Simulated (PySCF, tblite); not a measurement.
# C₄H₅B: metal-cation adducts, NMR shifts

Wanted: metal-cation adducts, NMR shifts for C₄H₅B (`B1C=CC=C1`).

Programs: tblite 0.8.0 and PySCF 2.14.0, with routines of our own; each step states its level. All values are computed. Atoms count from 0.

### Step 1. The system as given

10 atoms, charge 0, multiplicity 1; geometry from: start built from the parent or by distance geometry.

### Step 2. Optimising the geometry with GFN2-xTB

Job settings and geometry (Å):

```
{"job": {"kind": "relax", "xc": "GFN2-xTB", "basis": "xTB"}, "charge": 0, "multiplicity": 1}
B     -0.050700     1.290400    -0.032800
C     -1.230200     0.250300    -0.227900
C     -0.661900    -0.950100    -0.160600
C      0.759500    -0.875600     0.005700
C      1.184800     0.357400     0.124700
H     -0.175100     2.370600     0.490100
H     -2.283000     0.470100    -0.349600
H     -1.209500    -1.866100    -0.253000
H      1.473600    -1.742500     0.095900
H      2.210200     0.704800     0.262400
```

Launch:

```bash
OMP_NUM_THREADS=1 python redox_run.py task.json out
```

One launch serves the whole session: the jobs run in the order shown.

The log of the run:

```text
step      E/eV     max force
  0    -333.09521    3.314
  1    -333.25119    2.105
  2    -333.31370    0.786
  3    -333.34212    0.490
  4    -333.35967    0.328
  5    -333.36848    0.221
  6    -333.37261    0.180
  7    -333.37531    0.154
  8    -333.37775    0.194
  9    -333.37972    0.121
 10    -333.38066    0.080
 11    -333.38102    0.072
 12    -333.38138    0.051
 13    -333.38178    0.057
 14    -333.38209    0.049
 15    -333.38228    0.037
 16    -333.38244    0.037
 17    -333.38268    0.047
 18    -333.38301    0.058
 19    -333.38335    0.047
 20    -333.38364    0.047
 21    -333.38394    0.049
 22    -333.38432    0.056
 23    -333.38480    0.066
 24    -333.38537    0.070
 25    -333.38602    0.079
 26    -333.38682    0.091
 27    -333.38771    0.096
 28    -333.38842    0.082
 29    -333.38878    0.045
 30    -333.38897    0.032
 31    -333.38912    0.034
 32    -333.38926    0.033
 33    -333.38933    0.023
 34    -333.38937    0.020
 35    -333.38940    0.020
 36    -333.38945    0.015
 37    -333.38948    0.016
 38    -333.38950    0.011
 39    -333.38952    0.012
 40    -333.38954    0.016
 41    -333.38957    0.017
 42    -333.38958    0.012
 43    -333.38959    0.004
```

Along the way: (not every step is listed)

| step | energy from step 0 (eV) | largest force (eV/Å) |
| --- | --- | --- |
| 0 | 0.0000 | 3.3141 |
| 1 | -0.1560 | 2.1049 |
| 2 | -0.2185 | 0.7859 |
| 3 | -0.2469 | 0.4898 |
| 4 | -0.2645 | 0.3281 |
| 5 | -0.2733 | 0.2214 |
| 6 | -0.2774 | 0.1796 |
| 7 | -0.2801 | 0.1542 |
| 8 | -0.2825 | 0.1939 |
| 11 | -0.2858 | 0.0719 |
| 14 | -0.2869 | 0.0488 |
| 17 | -0.2875 | 0.0470 |
| 20 | -0.2884 | 0.0471 |
| 23 | -0.2896 | 0.0662 |
| 26 | -0.2916 | 0.0912 |
| 29 | -0.2936 | 0.0450 |
| 32 | -0.2940 | 0.0325 |
| 35 | -0.2942 | 0.0203 |
| 38 | -0.2943 | 0.0109 |
| 39 | -0.2943 | 0.0119 |
| 40 | -0.2943 | 0.0165 |
| 41 | -0.2944 | 0.0166 |
| 42 | -0.2944 | 0.0124 |
| 43 | -0.2944 | 0.0042 |

Close pairs (by a distance rule), those that changed most:

| bond | before (Å) | after (Å) | change (Å) |
| --- | --- | --- | --- |
| C2–C3 | 1.433 | 1.488 | +0.055 |
| C3–H8 | 1.127 | 1.079 | -0.047 |
| B0–H5 | 1.207 | 1.165 | -0.042 |
| C3–C4 | 1.310 | 1.336 | +0.027 |
| B0–C4 | 1.556 | 1.576 | +0.020 |
| C4–H9 | 1.091 | 1.078 | -0.013 |
| B0–C1 | 1.585 | 1.575 | -0.009 |
| C2–H7 | 1.071 | 1.079 | +0.008 |

The final coordinates are the input of the step that follows.

### Step 3. Infrared spectrum with GFN2-xTB

Job settings and geometry (Å):

```
{"job": {"kind": "ir", "xc": "GFN2-xTB", "basis": "xTB"}, "charge": 0, "multiplicity": 1}
B     -0.082610     1.303776     0.114907
C     -1.235515     0.260603    -0.138362
C     -0.674997    -0.951576    -0.187665
C      0.797216    -0.874456     0.011065
C      1.197587     0.388109     0.189174
H     -0.158568     2.461483     0.220338
H     -2.294480     0.421035    -0.260427
H     -1.172513    -1.895886    -0.348065
H      1.412706    -1.761070     0.003017
H      2.228940     0.657290     0.350964
```

The log of the run:

```text
mode    cm-1     km/mol
  1     133.3      0.86
  2     371.9      0.01
  3     610.2     17.52
  4     690.2      0.41
  5     690.6      2.99
  6     788.3    170.36
  7     803.2      0.02
  8     822.3      0.21
  9     894.1     14.93
 10     897.8      0.00
 11     918.9      0.01
 12    1012.8      4.51
 13    1062.6     50.08
 14    1100.5      6.41
 15    1114.6      2.66
 16    1242.4      1.57
 17    1299.2     16.31
 18    1592.3     16.35
 19    1608.6      1.12
 20    2692.6    144.81
 21    3074.6     10.18
 22    3081.8     80.30
 23    3102.2    120.17
 24    3104.8      8.11
ZPE 195.648  H(298)-E 210.641  G(298)-E 126.008 kJ/mol  S 283.86 J/(mol K)
```

The strongest bands and the atoms that carry them (share of the mass-weighted mode):

| cm⁻¹ | km/mol | atoms |
| --- | --- | --- |
| 610 | 17.5 | H5 25 %, B0 23 %, H6 14 %, H9 14 % |
| 788 | 170.4 | B0 19 %, H5 17 %, H7 16 %, H8 15 % |
| 1063 | 50.1 | B0 40 %, H5 23 %, C1 11 %, C4 10 % |
| 1299 | 16.3 | C2 15 %, C3 15 %, H6 14 %, H9 14 % |
| 1592 | 16.4 | C4 25 %, C1 24 %, C3 24 %, C2 24 % |
| 2693 | 144.8 | H5 91 % |
| 3082 | 80.3 | H7 39 %, H8 36 % |
| 3102 | 120.2 | H9 60 %, H6 24 % |

### Step 4. Relaxing the molecule at PBE0-D3(BJ)/def2-SVP

The job, as its differences from that of step 3:

```diff
@@ -1,2 +1,2 @@
-{"job": {"kind": "ir", "xc": "GFN2-xTB", "basis": "xTB"}, "charge": 0, "multiplicity": 1}
+{"job": {"xc": "PBE0", "basis": "def2-SVP", "d3": "d3bj", "grid": 1, "kind": "geom"}, "charge": 0, "multiplicity": 1}
 B     -0.082610     1.303776     0.114907
```

The log of the run:

```text
step   0  E = -179.86011786  max force = 0.025064
step   1  E = -179.86274631  max force = 0.003058
step   2  E = -179.86276717  max force = 0.000189
step   3  E = -179.86276738  max force = 0.000020
optimisation converged
```

Wall time 13 s (1 thread of Intel Xeon Platinum 8259CL at 2.50GHz, shared host); peak memory 0.4 GiB.

The steps of the relaxation:

| step | energy from step 0 (eV) | largest force component (eV/Å) |
| --- | --- | --- |
| 0 | 0.0000 | 1.2888 |
| 1 | -0.0715 | 0.1572 |
| 2 | -0.0721 | 0.0097 |
| 3 | -0.0721 | 0.0010 |

Distances of close pairs at the start and the end, largest changes first:

| bond | before (Å) | after (Å) | change (Å) |
| --- | --- | --- | --- |
| B0–H5 | 1.165 | 1.208 | +0.043 |
| C2–C3 | 1.488 | 1.510 | +0.023 |
| C3–H8 | 1.079 | 1.095 | +0.016 |
| C2–H7 | 1.079 | 1.095 | +0.016 |
| C1–H6 | 1.078 | 1.091 | +0.013 |
| C4–H9 | 1.078 | 1.091 | +0.013 |
| C1–C2 | 1.336 | 1.345 | +0.009 |
| C3–C4 | 1.336 | 1.345 | +0.009 |

The final coordinates are the input of the step that follows.

| at the end point | value |
| --- | --- |
| point group (found at 0.08 Å tolerance) | C2v |
| rotational constants (GHz, main isotopes) | 9.171, 7.654, 4.172 |
| dipole moment (D) | 1.01 |

### Step 5. Single point (C₄H₅B): wB97X-D3(BJ)/def2-TZVP

Geometry: PBE0-D3(BJ)/def2-SVP.

Job settings and geometry (Å):

```
{"job": {"kind": "sp", "xc": "wB97X", "basis": "def2-TZVP", "d3": "d3bj", "grid": 2}, "charge": 0, "multiplicity": 1}
B     -0.082684     1.284100     0.113078
C     -1.262947     0.259903    -0.144142
C     -0.685372    -0.953919    -0.190362
C      0.808852    -0.874394     0.013864
C      1.223315     0.392184     0.196031
H     -0.161244     2.484373     0.221456
H     -2.334136     0.426133    -0.268099
H     -1.193650    -1.910470    -0.353320
H      1.438981    -1.770378     0.006133
H      2.265316     0.670762     0.360544
```

The log of the run:

```text
coarse grid: 8536 points
cycle   1  E = -180.3583283898  dE =  8.242e-01  |g| = 3.146e-01  |ddm| = 2.416e+00
cycle   2  E = -180.3748904803  dE = -1.656e-02  |g| = 2.458e-01  |ddm| = 4.008e-01
cycle   3  E = -180.3884398982  dE = -1.355e-02  |g| = 5.592e-02  |ddm| = 1.870e-01
cycle   4  E = -180.3892913125  dE = -8.514e-04  |g| = 2.316e-02  |ddm| = 7.183e-02
cycle   5  E = -180.3894347790  dE = -1.435e-04  |g| = 2.306e-03  |ddm| = 2.316e-02
cycle   6  E = -180.3894377025  dE = -2.923e-06  |g| = 8.006e-04  |ddm| = 7.400e-03
final grid: 82904 points
cycle   7  E = -180.3742214086  dE = -3.247e-05  |g| = 2.339e-03  |ddm| = 3.924e-02
cycle   8  E = -180.3742224043  dE = -9.957e-07  |g| = 1.414e-03  |ddm| = 4.123e-03
cycle   9  E = -180.3742228795  dE = -4.752e-07  |g| = 2.231e-04  |ddm| = 1.035e-03
cycle  10  E = -180.3742228927  dE = -1.313e-08  |g| = 1.356e-04  |ddm| = 3.663e-04
cycle  11  E = -180.3742228972  dE = -4.553e-09  |g| = 2.291e-05  |ddm| = 1.079e-04
converged SCF energy = -180.3742228972
```

It took 7.6 s on 1 thread of Intel Xeon Platinum 8259CL at 2.50GHz, shared host; peak memory 0.8 GiB.

### Step 6. Optimising the geometry with GFN2-xTB

This step treats C₄H₅AgB+, `B1C=CC=C1.[Ag+]`.

Job settings and geometry (Å):

```
{"job": {"kind": "relax", "xc": "GFN2-xTB", "basis": "xTB"}, "charge": 1, "multiplicity": 1}
B     -0.066400     1.278000     0.107800
C     -1.273700     0.268600    -0.167200
C     -0.667900    -0.961500    -0.187200
C      0.806400    -0.859800    -0.006700
C      1.220100     0.388300     0.207400
H     -0.172200     2.482600     0.212700
H     -2.333700     0.432000    -0.279100
H     -1.182200    -1.901500    -0.348300
H      1.448000    -1.777200     0.004900
H      2.256000     0.668100     0.365800
Ag    -2.168400     0.158300     1.952000
```

The log of the run:

```text
step      E/eV     max force
  0    -427.55976    1.898
  1    -427.66634    0.998
  2    -427.70955    0.777
  3    -427.74891    0.687
  4    -427.81392    0.632
  5    -427.83632    0.401
  6    -427.85780    0.382
  7    -427.86845    0.341
  8    -427.88302    0.271
  9    -427.89118    0.211
 10    -427.89732    0.202
 11    -427.90110    0.164
 12    -427.90383    0.145
 13    -427.90639    0.139
 14    -427.90903    0.150
 15    -427.91202    0.174
 16    -427.91601    0.192
 17    -427.92170    0.212
 18    -427.92872    0.267
 19    -427.93519    0.260
 20    -427.93946    0.167
 21    -427.94242    0.149
 22    -427.94574    0.195
 23    -427.95047    0.293
 24    -427.95581    0.287
 25    -427.95996    0.185
 26    -427.96273    0.161
 27    -427.96498    0.133
 28    -427.96791    0.205
 29    -427.97200    0.244
 30    -427.97679    0.210
 31    -427.98205    0.227
 32    -427.98744    0.205
 33    -427.99222    0.205
 34    -427.99510    0.267
 35    -427.99713    0.130
 36    -427.99851    0.107
 37    -428.00099    0.151
 38    -428.00281    0.124
 39    -428.00396    0.076
 40    -428.00440    0.061
 41    -428.00483    0.067
 42    -428.00548    0.081
 43    -428.00637    0.084
 44    -428.00739    0.090
 45    -428.00845    0.088
 46    -428.00951    0.094
 47    -428.01054    0.097
 48    -428.01132    0.090
 49    -428.01190    0.069
 50    -428.01229    0.058
 51    -428.01260    0.049
 52    -428.01280    0.037
 53    -428.01293    0.031
 54    -428.01301    0.026
 55    -428.01306    0.021
 56    -428.01310    0.015
 57    -428.01312    0.010
 58    -428.01313    0.008
```

Relaxation path: (not every step is listed)

| step | energy from step 0 (eV) | largest force (eV/Å) |
| --- | --- | --- |
| 0 | 0.0000 | 1.8984 |
| 1 | -0.1066 | 0.9985 |
| 2 | -0.1498 | 0.7768 |
| 3 | -0.1892 | 0.6874 |
| 4 | -0.2542 | 0.6324 |
| 5 | -0.2766 | 0.4015 |
| 6 | -0.2980 | 0.3824 |
| 7 | -0.3087 | 0.3409 |
| 8 | -0.3233 | 0.2715 |
| 12 | -0.3441 | 0.1445 |
| 16 | -0.3563 | 0.1919 |
| 20 | -0.3797 | 0.1666 |
| 24 | -0.3961 | 0.2865 |
| 28 | -0.4082 | 0.2048 |
| 32 | -0.4277 | 0.2055 |
| 36 | -0.4388 | 0.1068 |
| 40 | -0.4446 | 0.0614 |
| 44 | -0.4476 | 0.0903 |
| 48 | -0.4516 | 0.0898 |
| 52 | -0.4530 | 0.0371 |
| 53 | -0.4532 | 0.0306 |
| 54 | -0.4533 | 0.0258 |
| 55 | -0.4533 | 0.0205 |
| 56 | -0.4533 | 0.0153 |
| 57 | -0.4534 | 0.0105 |
| 58 | -0.4534 | 0.0077 |

Close pairs (by a distance rule), those that changed most:

| bond | before (Å) | after (Å) | change (Å) |
| --- | --- | --- | --- |
| H6–Ag10 | 2.254 | 2.755 | +0.501 |
| C2–Ag10 | 2.843 | 2.440 | -0.403 |
| C1–Ag10 | 2.303 | 2.233 | -0.070 |
| B0–H5 | 1.214 | 1.162 | -0.052 |
| C3–H8 | 1.120 | 1.079 | -0.041 |
| C1–C2 | 1.371 | 1.395 | +0.024 |
| C3–C4 | 1.332 | 1.347 | +0.015 |
| C1–H6 | 1.078 | 1.092 | +0.013 |

The final coordinates are the input of the step that follows.

### Step 7. Harmonic vibrations with GFN2-xTB

Job settings and geometry (Å):

```
{"job": {"kind": "ir", "xc": "GFN2-xTB", "basis": "xTB"}, "charge": 1, "multiplicity": 1}
B     -0.061994     1.352158     0.076928
C     -1.342876     0.397806     0.100743
C     -0.751380    -0.849957    -0.096885
C      0.706305    -0.831857     0.153914
C      1.149137     0.419354     0.383684
H     -0.032230     2.349300    -0.518100
H     -2.309775     0.607960    -0.360044
H     -1.216218    -1.681187    -0.624811
H      1.302335    -1.728855     0.090256
H      2.185157     0.651165     0.558669
Ag    -1.762631    -0.509950     2.097778
```

The log of the run:

```text
mode    cm-1     km/mol
  1      50.1      1.36
  2      99.2      1.91
  3     175.7     14.35
  4     269.5      7.50
  5     367.2     11.72
  6     577.4      8.29
  7     677.0     58.01
  8     680.3     23.56
  9     775.5     97.98
 10     796.0      9.28
 11     825.7     29.49
 12     872.2     26.56
 13     897.4     18.27
 14     910.9     30.09
 15     991.1      2.40
 16    1046.5      5.96
 17    1052.4     17.52
 18    1089.7      8.58
 19    1203.7      3.71
 20    1269.3     30.78
 21    1371.7     53.49
 22    1549.0     22.33
 23    2721.4      4.82
 24    2944.0      0.27
 25    2969.5      1.01
 26    3094.5      0.38
 27    3136.5      0.73
ZPE 193.874  H(298)-E 214.183  G(298)-E 109.828 kJ/mol  S 350.01 J/(mol K)
```

The strongest bands and the atoms that carry them (share of the mass-weighted mode):

| cm⁻¹ | km/mol | atoms |
| --- | --- | --- |
| 677 | 58.0 | B0 28 %, H5 22 %, C4 19 %, C1 13 % |
| 680 | 23.6 | C2 27 %, C3 21 %, B0 16 %, C1 14 % |
| 776 | 98.0 | H7 28 %, H8 16 %, H6 16 % |
| 826 | 29.5 | H5 34 %, C1 25 %, H6 15 %, B0 14 % |
| 872 | 26.6 | H5 21 %, H8 16 %, B0 14 %, H9 10 % |
| 911 | 30.1 | H9 28 %, H8 18 %, H6 16 %, H7 11 % |
| 1269 | 30.8 | C3 20 %, H8 20 %, H9 16 %, C2 11 % |
| 1372 | 53.5 | C2 50 %, C1 35 % |

### Step 8. Geometry optimisation at PBE0-D3(BJ)/def2-SVP

This step treats C₄H₅AgB+, `B1C=CC=C1.[Ag+]`.

The job, as its differences from that of step 7:

```diff
@@ -1,2 +1,2 @@
-{"job": {"kind": "ir", "xc": "GFN2-xTB", "basis": "xTB"}, "charge": 1, "multiplicity": 1}
+{"job": {"xc": "PBE0", "basis": "def2-SVP", "d3": "d3bj", "grid": 1, "kind": "geom"}, "charge": 1, "multiplicity": 1}
 B     -0.061994     1.352158     0.076928
```

The log of the run:

```text
step   0  E = -326.57617368  max force = 0.023207
step   1  E = -326.57933698  max force = 0.004795
step   2  E = -326.57959779  max force = 0.004367
step   3  E = -326.58013475  max force = 0.007642
step   4  E = -326.58025533  max force = 0.001611
step   5  E = -326.58029747  max force = 0.001228
step   6  E = -326.58031191  max force = 0.000310
optimisation converged
```

Wall time 68 s (1 thread of Intel Xeon Platinum 8259CL at 2.50GHz, shared host); peak memory 0.52 GiB.

Relaxation path:

| step | energy from step 0 (eV) | largest force component (eV/Å) |
| --- | --- | --- |
| 0 | 0.0000 | 1.1934 |
| 1 | -0.0861 | 0.2466 |
| 2 | -0.0932 | 0.2246 |
| 3 | -0.1078 | 0.3930 |
| 4 | -0.1111 | 0.0828 |
| 5 | -0.1122 | 0.0631 |
| 6 | -0.1126 | 0.0159 |

Distances of close pairs at the start and the end, largest changes first:

| bond | before (Å) | after (Å) | change (Å) |
| --- | --- | --- | --- |
| C2–Ag10 | 2.440 | 2.817 | +0.377 |
| B0–H5 | 1.162 | 1.201 | +0.039 |
| C1–Ag10 | 2.233 | 2.197 | -0.037 |
| B0–C4 | 1.559 | 1.578 | +0.019 |
| C4–H9 | 1.076 | 1.092 | +0.016 |
| C3–H8 | 1.079 | 1.093 | +0.014 |
| C2–H7 | 1.089 | 1.099 | +0.010 |
| C3–C4 | 1.347 | 1.354 | +0.007 |

The end geometry stands in the next job.

| at the end point | value |
| --- | --- |
| point group (found at 0.08 Å tolerance) | C1 |
| rotational constants (GHz, main isotopes) | 5.434, 1.250, 1.208 |

### Step 9. Single point (C4H5AgB+): wB97X-D3(BJ)/def2-TZVP

Geometry: PBE0-D3(BJ)/def2-SVP.

Job settings and geometry (Å):

```
{"job": {"kind": "sp", "xc": "wB97X", "basis": "def2-TZVP", "d3": "d3bj", "grid": 2}, "charge": 1, "multiplicity": 1}
B     -0.081420     1.282986     0.009289
C     -1.331716     0.295685     0.096453
C     -0.678873    -0.923646    -0.089723
C      0.774795    -0.882738     0.154480
C      1.191271     0.396842     0.302763
H     -0.120686     2.376164    -0.486213
H     -2.307747     0.440654    -0.384808
H     -1.161869    -1.816685    -0.510065
H      1.389120    -1.787091     0.158278
H      2.229462     0.684858     0.479325
Ag    -2.034315     0.081352     2.166486
```

The log of the run:

```text
coarse grid: 46472 points
cycle   1  E = -324.9961729256  dE = -7.610e+00  |g| = 3.261e+00  |ddm| = 1.155e+01
cycle   2  E = -289.1558063414  dE =  3.584e+01  |g| = 7.511e+00  |ddm| = 3.465e+01
cycle   3  E = -325.5137319016  dE = -3.636e+01  |g| = 2.054e+00  |ddm| = 3.431e+01
cycle   4  E = -326.8898314924  dE = -1.376e+00  |g| = 1.187e+00  |ddm| = 8.474e+00
cycle   5  E = -327.1413866038  dE = -2.516e-01  |g| = 3.624e-01  |ddm| = 1.159e+00
cycle   6  E = -327.1710745408  dE = -2.969e-02  |g| = 1.392e-01  |ddm| = 4.687e-01
cycle   7  E = -327.1774184843  dE = -6.344e-03  |g| = 4.941e-02  |ddm| = 2.601e-01
cycle   8  E = -327.1784343935  dE = -1.016e-03  |g| = 1.684e-02  |ddm| = 1.358e-01
cycle   9  E = -327.1785307147  dE = -9.632e-05  |g| = 7.080e-03  |ddm| = 2.218e-02
cycle  10  E = -327.1785709089  dE = -4.019e-05  |g| = 2.957e-03  |ddm| = 1.689e-02
cycle  11  E = -327.1785823380  dE = -1.143e-05  |g| = 1.674e-03  |ddm| = 1.074e-02
cycle  12  E = -327.1785857174  dE = -3.379e-06  |g| = 6.583e-04  |ddm| = 5.706e-03
final grid: 97344 points
cycle  13  E = -327.1785724104  dE = -4.436e-07  |g| = 4.765e-04  |ddm| = 2.230e-03
cycle  14  E = -327.1785725768  dE = -1.664e-07  |g| = 4.966e-04  |ddm| = 1.101e-03
cycle  15  E = -327.1785726597  dE = -8.288e-08  |g| = 1.543e-04  |ddm| = 4.502e-04
cycle  16  E = -327.1785727359  dE = -7.621e-08  |g| = 7.332e-05  |ddm| = 1.011e-03
cycle  17  E = -327.1785727411  dE = -5.208e-09  |g| = 1.519e-05  |ddm| = 2.784e-04
converged SCF energy = -327.1785727411
```

It took 23 s on 1 thread of Intel Xeon Platinum 8259CL at 2.50GHz, shared host; peak memory 1 GiB.

### Step 10. Relaxing the molecule with GFN2-xTB

This step treats C₄H₅AgB+, `B1C=CC=C1.[Ag+]`.

Job settings and geometry (Å):

```
{"job": {"kind": "relax", "xc": "GFN2-xTB", "basis": "xTB"}, "charge": 1, "multiplicity": 1}
B     -0.066400     1.278000     0.107800
C     -1.273700     0.268600    -0.167200
C     -0.667900    -0.961500    -0.187200
C      0.806400    -0.859800    -0.006700
C      1.220100     0.388300     0.207400
H     -0.172200     2.482600     0.212700
H     -2.333700     0.432000    -0.279100
H     -1.182200    -1.901500    -0.348300
H      1.448000    -1.777200     0.004900
H      2.256000     0.668100     0.365800
Ag    -1.040000    -1.530200     1.991600
```

The log of the run:

```text
step      E/eV     max force
  0    -427.50256    2.080
  1    -427.60332    0.863
  2    -427.63733    0.594
  3    -427.67252    0.581
  4    -427.72584    0.596
  5    -427.74318    0.476
  6    -427.76733    0.417
  7    -427.78548    0.436
  8    -427.81211    0.539
  9    -427.83851    0.505
 10    -427.86064    0.351
 11    -427.87613    0.324
 12    -427.88479    0.343
 13    -427.89809    0.290
 14    -427.91795    0.379
 15    -427.93802    0.433
 16    -427.95027    0.337
 17    -427.96057    0.281
 18    -427.96778    0.227
 19    -427.97425    0.196
 20    -427.97773    0.135
 21    -427.98007    0.163
 22    -427.98256    0.183
 23    -427.98581    0.162
 24    -427.98897    0.156
 25    -427.99120    0.132
 26    -427.99302    0.134
 27    -427.99543    0.150
 28    -427.99806    0.149
 29    -427.99989    0.119
 30    -428.00096    0.095
 31    -428.00187    0.092
 32    -428.00286    0.082
 33    -428.00370    0.083
 34    -428.00421    0.064
 35    -428.00460    0.059
 36    -428.00515    0.073
 37    -428.00597    0.104
 38    -428.00698    0.126
 39    -428.00796    0.109
 40    -428.00889    0.085
 41    -428.00995    0.101
 42    -428.01104    0.121
 43    -428.01178    0.087
 44    -428.01210    0.055
 45    -428.01228    0.037
 46    -428.01245    0.040
 47    -428.01260    0.041
 48    -428.01267    0.024
 49    -428.01271    0.013
 50    -428.01273    0.013
 51    -428.01275    0.012
 52    -428.01277    0.010
 53    -428.01278    0.009
```

Relaxation path: (not every step is listed)

| step | energy from step 0 (eV) | largest force (eV/Å) |
| --- | --- | --- |
| 0 | 0.0000 | 2.0803 |
| 1 | -0.1008 | 0.8635 |
| 2 | -0.1348 | 0.5941 |
| 3 | -0.1700 | 0.5806 |
| 4 | -0.2233 | 0.5957 |
| 5 | -0.2406 | 0.4763 |
| 6 | -0.2648 | 0.4167 |
| 7 | -0.2829 | 0.4361 |
| 8 | -0.3096 | 0.5392 |
| 12 | -0.3822 | 0.3435 |
| 16 | -0.4477 | 0.3368 |
| 20 | -0.4752 | 0.1348 |
| 24 | -0.4864 | 0.1556 |
| 28 | -0.4955 | 0.1494 |
| 32 | -0.5003 | 0.0823 |
| 36 | -0.5026 | 0.0728 |
| 40 | -0.5063 | 0.0852 |
| 44 | -0.5095 | 0.0553 |
| 48 | -0.5101 | 0.0236 |
| 49 | -0.5102 | 0.0132 |
| 50 | -0.5102 | 0.0132 |
| 51 | -0.5102 | 0.0123 |
| 52 | -0.5102 | 0.0103 |
| 53 | -0.5102 | 0.0088 |

Distances of close pairs at the start and the end, largest changes first:

| bond | before (Å) | after (Å) | change (Å) |
| --- | --- | --- | --- |
| C1–Ag10 | 2.820 | 2.227 | -0.592 |
| C2–Ag10 | 2.282 | 2.496 | +0.214 |
| B0–H5 | 1.214 | 1.162 | -0.052 |
| C3–H8 | 1.120 | 1.078 | -0.041 |
| C1–C2 | 1.371 | 1.395 | +0.024 |
| C3–C4 | 1.332 | 1.347 | +0.015 |
| C1–H6 | 1.078 | 1.093 | +0.014 |
| C2–C3 | 1.489 | 1.475 | -0.013 |

The final coordinates are the input of the step that follows.

(Part 1 of 3 ends here.)
